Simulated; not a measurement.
# Y2SiTe: what a guessed cell relaxes into

The task: take a trial cell of Y2SiTe to zero force and stress.

Computed with an electronic-structure code (DFT PBE, scalar-relativistic, plane waves, PAW, unless a step's input says otherwise).

1 further run of the same task is left out (it didn't finish).

## 1. Starting point

It takes space group P6/mmm (No. 191, hexagonal). The conventional cell has a = 5.168 Å, b = 5.168 Å, c = 4.708 Å, α = 90.00°, β = 90.00°, γ = 120.00°. Y (site symmetry -6m2) is surrounded by 3 Y at 2.98 Å and 3 Te at 2.98 Å. Si (site symmetry 6/mmm) is surrounded by 2 Te at 2.35 Å. Te (site symmetry 6/mmm) is surrounded by 2 Si at 2.35 Å and 6 Y at 2.98 Å.

Structure file:

```cif
data_structure
_symmetry_space_group_name_H-M 'P6/mmm'
_symmetry_Int_Tables_number 191
_cell_length_a 5.1681
_cell_length_b 5.1681
_cell_length_c 4.7083
_cell_angle_alpha 90.000
_cell_angle_beta 90.000
_cell_angle_gamma 120.000
_cell_volume 108.91
loop_
_atom_site_label
_atom_site_type_symbol
_atom_site_symmetry_multiplicity
_atom_site_Wyckoff_symbol
_atom_site_fract_x
_atom_site_fract_y
_atom_site_fract_z
_atom_site_occupancy
Y1 Y 2 d 0.33333 0.66667 0.50000 1
Si1 Si 1 a 0.00000 0.00000 0.00000 1
Te1 Te 1 b 0.00000 0.00000 0.50000 1
```

The cell is invented: random cell by space group and Wyckoff sites (P6/mmm, No. 191). Its size is a rough estimate.

## 2. The guess as it stands, on a coarse mesh

File input.yaml:

```yaml
crystal:
  lattice:
    - [5.16810973, 0.0, 0.0]
    - [-2.58405486, 4.47571431, 0.0]
    - [0.0, 0.0, 4.70832996]
  atoms:
    - { symbol: "Y", position: [0.33333333, 0.66666667, 0.5] }
    - { symbol: "Y", position: [0.66666667, 0.33333333, 0.5] }
    - { symbol: Si, position: [0.0, 0.0, 0.0] }
    - { symbol: Te, position: [0.0, 0.0, 0.5] }
basis:
  ecutwfc: 420
kpoints:
  mp_grid: { grid: [6, 6, 4] }
hamiltonian:
  xc: pbe
scf:
  occupations: { method: gaussian, width: 0.1 }
  lower_state_search: "off"
output:
  forces: true
  stress: true
  eigenvalues: true
```

Run with:

```bash
dft run input.yaml --threads 1 --pin off --max-ram 2048MiB --backend cpu --events-out ev --progress --plain --runs-dir out
```

The log of the run, cut to the lines that bear on the results:

```text
[...]
SCF converged after 7 iterations
Free energy (F): -15309.575150 eV
[...]
E sigma→0 (E₀):  -15309.560600 eV
Entropy (-TS):   -0.029099 eV (-7.275 meV/atom)
Fermi energy:    10.436863 eV
[...]
--- Forces (eV/Å), atoms counted from 1 ---
  atom   1  Y     -0.00000000     0.00000000     0.00000000
  atom   2  Y     -0.00000000     0.00000000     0.00000000
  atom   3  Si     0.00000000    -0.00000000     0.00000000
  atom   4  Te    -0.00000000    -0.00000000     0.00000000
[...]
--- Stress (GPa, compression-positive) ---
       11.024483       0.000000      -0.000000
       -0.000000      11.024483      -0.000000
       -0.000000      -0.000000      19.792332
  P = ⅓ Tr σ = 13.9471 GPa (139.471 kbar)
--- Band table (eV; the first three rows and the last of 21) ---
  k-point 0: bands = ["-32.7261", "-32.4501", "-28.1651", "-28.0516", "-28.0516", "-27.9519", "-27.9519", "-13.2129", "-13.2129", "-12.7844", "-12.5077", "-12.3036", "-12.3036", "-3.9995", "3.5225", "4.8251", "4.8251", "4.8575", "9.0988", "10.9330", "10.9330", "11.4143", "11.4143", [...]
[...]
```

Wall time 4 s (1 thread of Arm Neoverse V1, shared host); peak memory 0.37 GiB.

From the probe: pressure 13.9 GPa, largest force 0.00 eV/Å, gap on this mesh none (metal). A guess like this is first relaxed loosely on the coarse mesh.

## 3. Rough relaxation on the coarse mesh

input.yaml: that of step 2 with these lines changed.

```diff
@@ -23 +23,6 @@
   eigenvalues: true
+relax:
+  adjacent_minimum: "off"
+  f_tol: 0.04
+  max_steps: 70
+  cell: { stress_tol: 0.4 }
```

Run with:

```bash
dft run input.yaml --threads 1 --pin off --max-ram 2048MiB --backend cpu --events-out ev --progress --plain --runs-dir out
```

The log of the run:

```text
Warning: RAYON_NUM_THREADS=1 ignored (pool sized by the plan → 1); use --threads N
Engine: dft, aarch64-unknown-linux-gnu
Pseudopotentials: kind: paw
Pseudopotential: Y, paw, valence charge 11, recommended cutoff 420 eV (normal), Y.paw
Pseudopotential: Si, paw, valence charge 4, recommended cutoff 420 eV (normal), Si.paw
Pseudopotential: Te, paw, valence charge 16, recommended cutoff 420 eV (normal), Te.paw
Functional definition: PBE
  parameter kappa = 0.804
  parameter beta = 0.06672455060314922
  exchange = pbe_x(kappa = kappa, mu = beta*pi^2/3)
  correlation = pbe_c(beta = beta)
Crystal: 4 atoms, lattice volume = 108.908 Å³
Basis set: ecut = 420 eV, 2109 PW (Γ), exchange–correlation on 72×72×64 points (8 copies of the dense FFT grid, shifted against one another)
Bands: 26, of which v1, the nominal top of the filled ones, is band 21 counted from 1 (20 counted from 0)
Symmetry: 24 space group operations
Space group: P6/mmm (ITA 191), of the structure as read, at distance tolerance 4.8e-5 Å
k-points: 21 of 144
Non-local potential: Y, projectors of the file, l = 0: 3, l = 1: 2, l = 2: 2, l = 3: 1
Non-local potential: Si, projectors of the file, l = 0: 2, l = 1: 2, l = 2: 2
Non-local potential: Te, projectors of the file, l = 0: 2, l = 1: 2, l = 2: 2, l = 3: 2
PAW form: soft (Blöchl's): semilocal exchange-correlation on the pseudo side does not see the compensation charge
PAW one-centre angular grid: Y, 590 points (default); XC on 64 Gauss nodes
PAW one-centre angular grid: Si, 110 points (default); XC on 64 Gauss nodes
PAW one-centre angular grid: Te, 590 points (default); XC on 64 Gauss nodes
Initial density: superposition of atomic densities (neutral atoms: chi_scale 0, normalization atom), corrected by the library's trained network
Initial wavefunctions: pseudopotential atomic-orbital guess
Functional: x = pbe(κ = 0.804, μ = 0.2195149727645171), c = pbe(β = 0.06672455060314922)
SCF iter   1: F=—  HF=-15309.584825 eV  |F-HF|=—  |Δ(HF+E_count)|=         —  Δρ=5.87e-3  dr2=7.10e-2  ethr=1.77e-3  ⟨swp⟩=5.9  Hψ=2554  notcnv=0
preconditioner: auto → Kerker (q_TF=auto, 2.328 Å⁻¹)  [metal: Δε(μ)=0.054 eV  Ē_g=5.993 eV  σ=0.100 eV  W_gap=0.30  n_scr=20 (ndim 8)  ℏωp=14.2 eV  f_vac=0.000  D(μ)=5.53/eV (n_scr^D=58)]
SCF iter   2: F=—  HF=-15309.576751 eV  |F-HF|=—  |Δ(HF+E_count)|=   8.07e-3  Δρ=3.23e-3  dr2=1.82e-2  ethr=1.69e-4  ⟨swp⟩=1.2  Hψ=725  notcnv=0
SCF iter   3: F=—  HF=-15309.575031 eV  |F-HF|=—  |Δ(HF+E_count)|=   1.72e-3  Δρ=5.81e-4  dr2=4.60e-4  ethr=4.34e-5  ⟨swp⟩=2.0  Hψ=707  notcnv=0
SCF iter   4: F=—  HF=-15309.575141 eV  |F-HF|=—  |Δ(HF+E_count)|=   1.10e-4  Δρ=1.44e-4  dr2=4.10e-5  ethr=1.10e-6  ⟨swp⟩=2.1  Hψ=818  notcnv=0
SCF iter   5: F=—  HF=-15309.575150 eV  |F-HF|=—  |Δ(HF+E_count)|=   8.64e-6  Δρ=3.68e-5  dr2=3.65e-6  ethr=9.77e-8  ⟨swp⟩=2.2  Hψ=674  notcnv=0
SCF iter   6: F=—  HF=-15309.575150 eV  |F-HF|=—  |Δ(HF+E_count)|=   3.54e-9  Δρ=9.66e-6  dr2=1.54e-7  ethr=8.69e-9  ⟨swp⟩=2.0  Hψ=646  notcnv=0
SCF iter   7: F=-15309.575150 eV  HF=-15309.575150 eV  |F-HF|=3.84e-9  |Δ(HF+E_count)|=   4.39e-9  Δρ=1.93e-6  dr2=5.26e-9  ethr=2.38e-10  ⟨swp⟩=7.2  Hψ=2337  notcnv=0
SCF 1 converged in 7 iterations: F = -15309.575150 eV  dr2 = 5.26e-9
relax step   1: F+E_penalty+E_count = -15309.57514958 eV  Δ(F+E_penalty+E_count) = +0.000e0 eV  max|allowed force component| = 8.095e-18 eV/Å  Δτ_max = 0.0000 Å  P = +13.947 GPa  Ω = 108.908 Å³  (7 SCF iters, dr2 threshold 1.00e-7 eV, accepted)
Crystal: 4 atoms, lattice volume = 123.168 Å³
Basis set: ecut = 420 eV, 2399 PW (Γ), exchange–correlation on 72×72×64 points (8 copies of the dense FFT grid, shifted against one another)
Initial density: handed on by an earlier stage of this run
Initial wavefunctions: those handed on with the density
iter 1 solved again at ethr=5.80e-4 eV; its pass at ethr=3.10e-3 eV (dr2=2.44e-1 eV) is discarded
SCF iter   1: F=—  HF=-15310.456106 eV  |F-HF|=—  |Δ(HF+E_count)|=         —  Δρ=7.20e-3  dr2=2.46e-1  ethr=5.80e-4  ⟨swp⟩=1.0  Hψ=3400  notcnv=0
preconditioner: auto → Kerker (q_TF=auto, 2.280 Å⁻¹)  [metal: Δε(μ)=0.012 eV  Ē_g=4.495 eV  σ=0.100 eV  W_gap=0.07  n_scr=20 (ndim 8)  ℏωp=12.5 eV  f_vac=0.000  D(μ)=5.37/eV (n_scr^D=46)]
SCF iter   2: F=—  HF=-15310.416478 eV  |F-HF|=—  |Δ(HF+E_count)|=   3.96e-2  Δρ=3.53e-3  dr2=4.74e-2  ethr=5.80e-4  ⟨swp⟩=2.0  Hψ=586  notcnv=0
SCF iter   3: F=—  HF=-15310.407063 eV  |F-HF|=—  |Δ(HF+E_count)|=   9.41e-3  Δρ=9.52e-4  dr2=1.79e-3  ethr=1.13e-4  ⟨swp⟩=2.0  Hψ=672  notcnv=0
SCF iter   4: F=—  HF=-15310.406948 eV  |F-HF|=—  |Δ(HF+E_count)|=   1.15e-4  Δρ=2.63e-4  dr2=2.28e-4  ethr=4.27e-6  ⟨swp⟩=2.4  Hψ=844  notcnv=0
SCF iter   5: F=—  HF=-15310.407033 eV  |F-HF|=—  |Δ(HF+E_count)|=   8.50e-5  Δρ=9.86e-5  dr2=2.84e-5  ethr=5.42e-7  ⟨swp⟩=2.0  Hψ=922  notcnv=0
SCF iter   6: F=—  HF=-15310.407031 eV  |F-HF|=—  |Δ(HF+E_count)|=   1.80e-6  Δρ=3.12e-5  dr2=1.76e-6  ethr=6.76e-8  ⟨swp⟩=2.0  Hψ=946  notcnv=0
SCF iter   7: F=-15310.407032 eV  HF=-15310.407032 eV  |F-HF|=3.14e-8  |Δ(HF+E_count)|=   5.55e-7  Δρ=7.67e-6  dr2=1.05e-7  ethr=9.52e-10  ⟨swp⟩=7.4  Hψ=2457  notcnv=0
SCF 2 converged in 7 iterations: F = -15310.407032 eV  dr2 = 1.05e-7
relax step   2: F+E_penalty+E_count = -15310.40703165 eV  Δ(F+E_penalty+E_count) = -8.319e-1 eV  max|allowed force component| = 4.510e-17 eV/Å  Δτ_max = 0.0000 Å  P = +5.024 GPa  Ω = 123.168 Å³  energy of the carried Pulay correction = -1.301e-3 eV  (7 SCF iters, dr2 threshold 4.00e-7 eV, accepted)
Crystal: 4 atoms, lattice volume = 133.349 Å³
Basis set: ecut = 420 eV, 2603 PW (Γ), exchange–correlation on 72×72×64 points (8 copies of the dense FFT grid, shifted against one another)
iter 1 solved again at ethr=3.35e-4 eV; its pass at ethr=3.10e-3 eV (dr2=1.41e-1 eV) is discarded
SCF iter   1: F=—  HF=-15310.620485 eV  |F-HF|=—  |Δ(HF+E_count)|=         —  Δρ=5.05e-3  dr2=1.43e-1  ethr=3.35e-4  ⟨swp⟩=1.0  Hψ=3057  notcnv=0
preconditioner: auto → Kerker (q_TF=auto, 2.250 Å⁻¹)  [metal: Δε(μ)=0.070 eV  Ē_g=4.273 eV  σ=0.100 eV  W_gap=0.34  n_scr=20 (ndim 8)  ℏωp=12.0 eV  f_vac=0.000  D(μ)=4.62/eV (n_scr^D=28)]
SCF iter   2: F=—  HF=-15310.597740 eV  |F-HF|=—  |Δ(HF+E_count)|=   2.27e-2  Δρ=2.26e-3  dr2=2.40e-2  ethr=3.35e-4  ⟨swp⟩=2.0  Hψ=581  notcnv=0
SCF iter   3: F=—  HF=-15310.592981 eV  |F-HF|=—  |Δ(HF+E_count)|=   4.76e-3  Δρ=6.68e-4  dr2=1.17e-3  ethr=5.71e-5  ⟨swp⟩=2.0  Hψ=666  notcnv=0
SCF iter   4: F=—  HF=-15310.592823 eV  |F-HF|=—  |Δ(HF+E_count)|=   1.58e-4  Δρ=1.88e-4  dr2=1.57e-4  ethr=2.79e-6  ⟨swp⟩=2.0  Hψ=690  notcnv=0
SCF iter   5: F=—  HF=-15310.592949 eV  |F-HF|=—  |Δ(HF+E_count)|=   1.26e-4  Δρ=7.23e-5  dr2=2.02e-5  ethr=3.73e-7  ⟨swp⟩=2.0  Hψ=867  notcnv=0
SCF iter   6: F=—  HF=-15310.592947 eV  |F-HF|=—  |Δ(HF+E_count)|=   2.41e-6  Δρ=2.67e-5  dr2=1.18e-6  ethr=4.81e-8  ⟨swp⟩=2.0  Hψ=944  notcnv=0
SCF iter   7: F=-15310.592947 eV  HF=-15310.592947 eV  |F-HF|=2.52e-8  |Δ(HF+E_count)|=   4.08e-7  Δρ=6.06e-6  dr2=7.37e-8  ethr=9.52e-10  ⟨swp⟩=7.0  Hψ=2462  notcnv=0
SCF 3 converged in 7 iterations: F = -15310.592947 eV  dr2 = 7.37e-8
relax step   3: F+E_penalty+E_count = -15310.59294735 eV  Δ(F+E_penalty+E_count) = -1.859e-1 eV  max|allowed force component| = 3.932e-17 eV/Å  Δτ_max = 0.0000 Å  P = +1.119 GPa  Ω = 133.349 Å³  energy of the carried Pulay correction = -2.131e-3 eV  (7 SCF iters, dr2 threshold 4.00e-7 eV, accepted)
Crystal: 4 atoms, lattice volume = 137.686 Å³
Basis set: ecut = 420 eV, 2717 PW (Γ), exchange–correlation on 72×72×64 points (8 copies of the dense FFT grid, shifted against one another)
iter 1 solved again at ethr=4.80e-5 eV; its pass at ethr=3.10e-3 eV (dr2=2.02e-2 eV) is discarded
SCF iter   1: F=—  HF=-15310.608798 eV  |F-HF|=—  |Δ(HF+E_count)|=         —  Δρ=1.91e-3  dr2=2.03e-2  ethr=4.80e-5  ⟨swp⟩=1.1  Hψ=2994  notcnv=0
preconditioner: auto → Kerker (q_TF=auto, 2.238 Å⁻¹)  [metal: Δε(μ)=0.051 eV  Ē_g=4.161 eV  σ=0.100 eV  W_gap=0.27  n_scr=20 (ndim 8)  ℏωp=11.8 eV  f_vac=0.000  D(μ)=4.87/eV (n_scr^D=28)]
SCF iter   2: F=—  HF=-15310.605570 eV  |F-HF|=—  |Δ(HF+E_count)|=   3.23e-3  Δρ=8.48e-4  dr2=3.30e-3  ethr=4.80e-5  ⟨swp⟩=2.0  Hψ=581  notcnv=0
SCF iter   3: F=—  HF=-15310.604907 eV  |F-HF|=—  |Δ(HF+E_count)|=   6.63e-4  Δρ=2.48e-4  dr2=1.69e-4  ethr=7.87e-6  ⟨swp⟩=2.0  Hψ=666  notcnv=0
SCF iter   4: F=—  HF=-15310.605024 eV  |F-HF|=—  |Δ(HF+E_count)|=   1.17e-4  Δρ=6.84e-5  dr2=2.30e-5  ethr=4.02e-7  ⟨swp⟩=2.0  Hψ=688  notcnv=0
SCF iter   5: F=—  HF=-15310.605021 eV  |F-HF|=—  |Δ(HF+E_count)|=   2.57e-6  Δρ=2.58e-5  dr2=2.70e-6  ethr=5.48e-8  ⟨swp⟩=2.0  Hψ=707  notcnv=0
SCF iter   6: F=-15310.605021 eV  HF=-15310.605021 eV  |F-HF|=6.86e-8  |Δ(HF+E_count)|=   4.10e-7  Δρ=1.09e-5  dr2=2.16e-7  ethr=9.52e-10  ⟨swp⟩=7.0  Hψ=2526  notcnv=0
SCF 4 converged in 6 iterations: F = -15310.605021 eV  dr2 = 2.16e-7
relax step   4: F+E_penalty+E_count = -15310.60502103 eV  Δ(F+E_penalty+E_count) = -1.207e-2 eV  max|allowed force component| = 7.980e-17 eV/Å  Δτ_max = 0.0000 Å  P = -0.193 GPa  Ω = 137.686 Å³  energy of the carried Pulay correction = -2.466e-3 eV  (6 SCF iters, dr2 threshold 4.00e-7 eV, accepted)
Basis set: ecut = 420 eV, 2717 PW (Γ), exchange–correlation on 80×80×72 points (8 copies of the dense FFT grid, shifted against one another)
Initial wavefunctions: pseudopotential atomic-orbital guess (no wavefunctions were taken with the density)
iter 1 solved again at ethr=2.30e-7 eV; its pass at ethr=3.10e-3 eV (dr2=9.65e-5 eV) is discarded
SCF iter   1: F=—  HF=-15310.608022 eV  |F-HF|=—  |Δ(HF+E_count)|=         —  Δρ=2.57e-4  dr2=4.34e-6  ethr=2.30e-7  ⟨swp⟩=3.7  Hψ=4006  notcnv=0
preconditioner: auto → Kerker (q_TF=auto, 2.238 Å⁻¹)  [metal: Δε(μ)=0.041 eV  Ē_g=4.134 eV  σ=0.100 eV  W_gap=0.23  n_scr=20 (ndim 8)  ℏωp=11.8 eV  f_vac=0.000  D(μ)=4.92/eV (n_scr^D=28)]
SCF iter   2: F=—  HF=-15310.608523 eV  |F-HF|=—  |Δ(HF+E_count)|=   5.01e-4  Δρ=1.31e-4  dr2=1.14e-6  ethr=1.03e-8  ⟨swp⟩=2.1  Hψ=748  notcnv=0
SCF iter   3: F=—  HF=-15310.608701 eV  |F-HF|=—  |Δ(HF+E_count)|=   1.78e-4  Δρ=9.70e-6  dr2=3.67e-8  ethr=2.71e-9  ⟨swp⟩=2.1  Hψ=745  notcnv=0
SCF iter   4: F=—  HF=-15310.608702 eV  |F-HF|=—  |Δ(HF+E_count)|=   6.58e-7  Δρ=2.10e-6  dr2=9.46e-9  ethr=8.74e-11  ⟨swp⟩=2.3  Hψ=825  notcnv=0
SCF iter   5: F=-15310.608702 eV  HF=-15310.608702 eV  |F-HF|=1.40e-10  |Δ(HF+E_count)|=   1.83e-8  Δρ=6.36e-7  dr2=1.48e-9  ethr=6.10e-12  ⟨swp⟩=5.6  Hψ=2049  notcnv=0
SCF 5 converged in 5 iterations: F = -15310.608702 eV  dr2 = 1.48e-9
relax step   5: F+E_penalty+E_count = -15310.60870181 eV  Δ(F+E_penalty+E_count) = -3.681e-3 eV  max|allowed force component| = 7.401e-17 eV/Å  Δτ_max = 0.0000 Å  P = -0.163 GPa  Ω = 137.686 Å³  stress off target by 1.68e-1 GPa  SCF on the basis re-selected at this cell (its energy is not comparable with the rows above)  (5 SCF iters)
basis re-selected at this cell: Δ(F+E_penalty+E_count) = -3.681e-3 eV, ΔP = +0.031 GPa vs the last step (what re-selecting the basis moved, of the pressure what is left beyond the Pulay correction that the steps carried, after the strain that the cell walked since its last selection, with what the two solves' SCF thresholds leave and, on support functions, any second-order correction that the steps lacked; it is no measure of the basis error at this ecutwfc). The dense FFT grid was sized anew with the basis: this SCF ran on 40×40×36 points, the steps before it on 36×36×32, so part of this shift can come from that change (see relax.cell in the input reference). This SCF's stress stands 1.68e-1 GPa from its target on what of the cell is left free (relax.cell.stress_tol is 4.00e-1 GPa) and its largest allowed force component is 7.40e-17 eV/Å (relax.f_tol is 4.00e-2 eV/Å): within both
SCF converged after 5 iterations
Free energy (F): -15310.608702 eV
Harris-Foulkes:  -15310.608702 eV  (|F-HF|=1.40e-10)
Internal energy: -15310.584091 eV  (E = F + TS)
E sigma→0 (E₀):  -15310.596396 eV
Entropy (-TS):   -0.024611 eV (-6.153 meV/atom)
Fermi energy:    7.723122 eV
--- Per-component energies (eV) ---
  E_band       = -586.908903
  E_kinetic    = 828.584159
  E_local      = -3472.227640  (includes V_loc(G=0)·N_el)
  E_nonlocal   = -183.020879
  E_hartree    = 1637.582106
  E_xc         = -523.788157
  E_vxc        = -545.999629  (∫ρ·V_xc dr)
  E_paw        = -10826.037739  (= ΣΔE_a)
  E_vpaw       = -489.410341  (= ΣTr[D̂ρ^β])
  E_aug_tail   = -0.000168  (compensation charges beyond the density's cutoff)
  E_ewald      = -2771.675773
  E_smearing   = -0.024611  (= −TS)
  E_closure    = -0.000000  (closes the sum)
  Σ components = -15310.608702   (vs F -15310.608702, Δ=0.00e0)
--- Forces (eV/Å), atoms counted from 1 ---
  atom   1  Y     -0.00000000     0.00000000    -0.00000000
  atom   2  Y      0.00000000    -0.00000000     0.00000000
  atom   3  Si    -0.00000000     0.00000000     0.00000000
  atom   4  Te     0.00000000    -0.00000000     0.00000000
  max |Σ_I F_I| component: 4.08e-30 eV/Å
--- Stress (GPa, compression-positive) ---
       -0.167535      -0.000000       0.000000
       -0.000000      -0.167535      -0.000000
        0.000000      -0.000000      -0.152844
  P = ⅓ Tr σ = -0.1626 GPa (-1.626 kbar)
--- Band table (eV; the first three rows and the last of 21) ---
  k-point 0: bands = ["-35.8165", "-35.6983", "-30.6156", "-30.5506", "-30.5506", "-30.4525", "-30.4525", "-15.9939", "-15.9939", "-15.9338", "-15.8018", "-15.4916", "-15.4916", "-5.6062", "1.7585", "1.8905", "2.8964", "2.8964", "6.0531", "8.3056", "8.3056", "8.3453", "8.3453", "8.3781", "8.5794", "8.5794"]
  k-point 1: bands = ["-35.8164", "-35.6983", "-30.6153", "-30.5506", "-30.5506", "-30.4525", "-30.4525", "-15.9937", "-15.9937", "-15.9365", "-15.8036", "-15.4915", "-15.4915", "-5.4616", "-0.3073", "3.0291", "3.0291", "4.7657", "6.3810", "7.3904", "7.3904", "7.9373", "7.9373", "8.5067", "8.5189", "8.5189"]
  k-point 2: bands = ["-35.8164", "-35.6982", "-30.6150", "-30.5506", "-30.5506", "-30.4525", "-30.4525", "-15.9935", "-15.9935", "-15.9393", "-15.8054", "-15.4913", "-15.4913", "-5.2921", "-1.1542", "3.1851", "3.1851", "6.7151", "6.7151", "6.7679", "7.7343", "7.7343", "7.8131", "8.3233", "8.5586", "8.5586"]
  k-point 20: bands = ["-35.7576", "-35.7576", "-30.6154", "-30.5506", "-30.5506", "-30.4520", "-30.4520", "-16.0843", "-15.8722", "-15.8722", "-15.7480", "-15.7480", "-15.4081", "-5.1086", "-1.1156", "3.1524", "3.1524", "5.6862", "5.6862", "7.2888", "7.2888", "7.3577", "7.6933", "8.4973", "9.2718", "9.7781"]
--- Relaxed structure (4 steps of the walk, 4 accepted, 1 SCFs on fresh bases) ---
  F+E_penalty+E_count = -15310.60870181 eV   max|allowed force component| = 7.401e-17 eV/Å   (the final SCF, on the basis selected at the relaxed cell)
  cell:  # Å, volume = 137.6859 Å³
    - [5.568404386686565, -3.1103440690349077e-9, 1.1289741483466075e-33]
    - [-2.784202190649646, 4.822379658970443, -6.246544762518219e-34]
    - [1.0285352068062743e-33, -6.32944742650015e-35, 5.1274016314626865]
  atoms:
    - { symbol: Y, position: [0.33333333333333337, 0.6666666666666669, 0.5] }
    - { symbol: Y, position: [0.6666666666666666, 0.3333333333333334, 0.5] }
    - { symbol: Si, position: [1.757556533797362e-34, 1.4567675515965165e-35, -4.118046071574423e-84] }
    - { symbol: Te, position: [1.6472221126008308e-34, 4.583214800805417e-34, 0.5] }
```

Run time: 21 s. Hardware: 1 thread of Arm Neoverse V1, shared host; peak memory 0.42 GiB.

Step by step:

| step | energy from step 1 (eV/cell) | largest force component (eV/Å) | pressure (GPa) | volume (Å³) |
| --- | --- | --- | --- | --- |
| 1 | 0.0000 | 0.0000 | 13.95 | 108.91 |
| 2 | -0.8319 | 0.0000 | 5.02 | 123.17 |
| 3 | -1.0178 | 0.0000 | 1.12 | 133.35 |
| 4 | -1.0299 | 0.0000 | -0.19 | 137.69 |
| 5 | -1.0336 | 0.0000 | -0.16 | 137.69 |

Step 1 is the start. Step 5 repeats the geometry before it on a plane-wave basis chosen anew for that cell, so its energy need not be comparable with the rows above.

|  | before | after | change |
| --- | --- | --- | --- |
| a (Å) | 5.168 | 5.568 | +7.7 % |
| b (Å) | 5.168 | 5.568 | +7.7 % |
| c (Å) | 4.708 | 5.127 | +8.9 % |
| volume (Å³/atom) | 27.23 | 34.42 | +26.4 % |
| shortest distance (Å) | 2.354 | 2.564 | +8.9 % |
| space group (0.01 Å) | P6/mmm | P6/mmm | same |

The run keeps the 24 symmetry operations of the start, so it could not have lowered the symmetry.

[end of part 1 of 2]
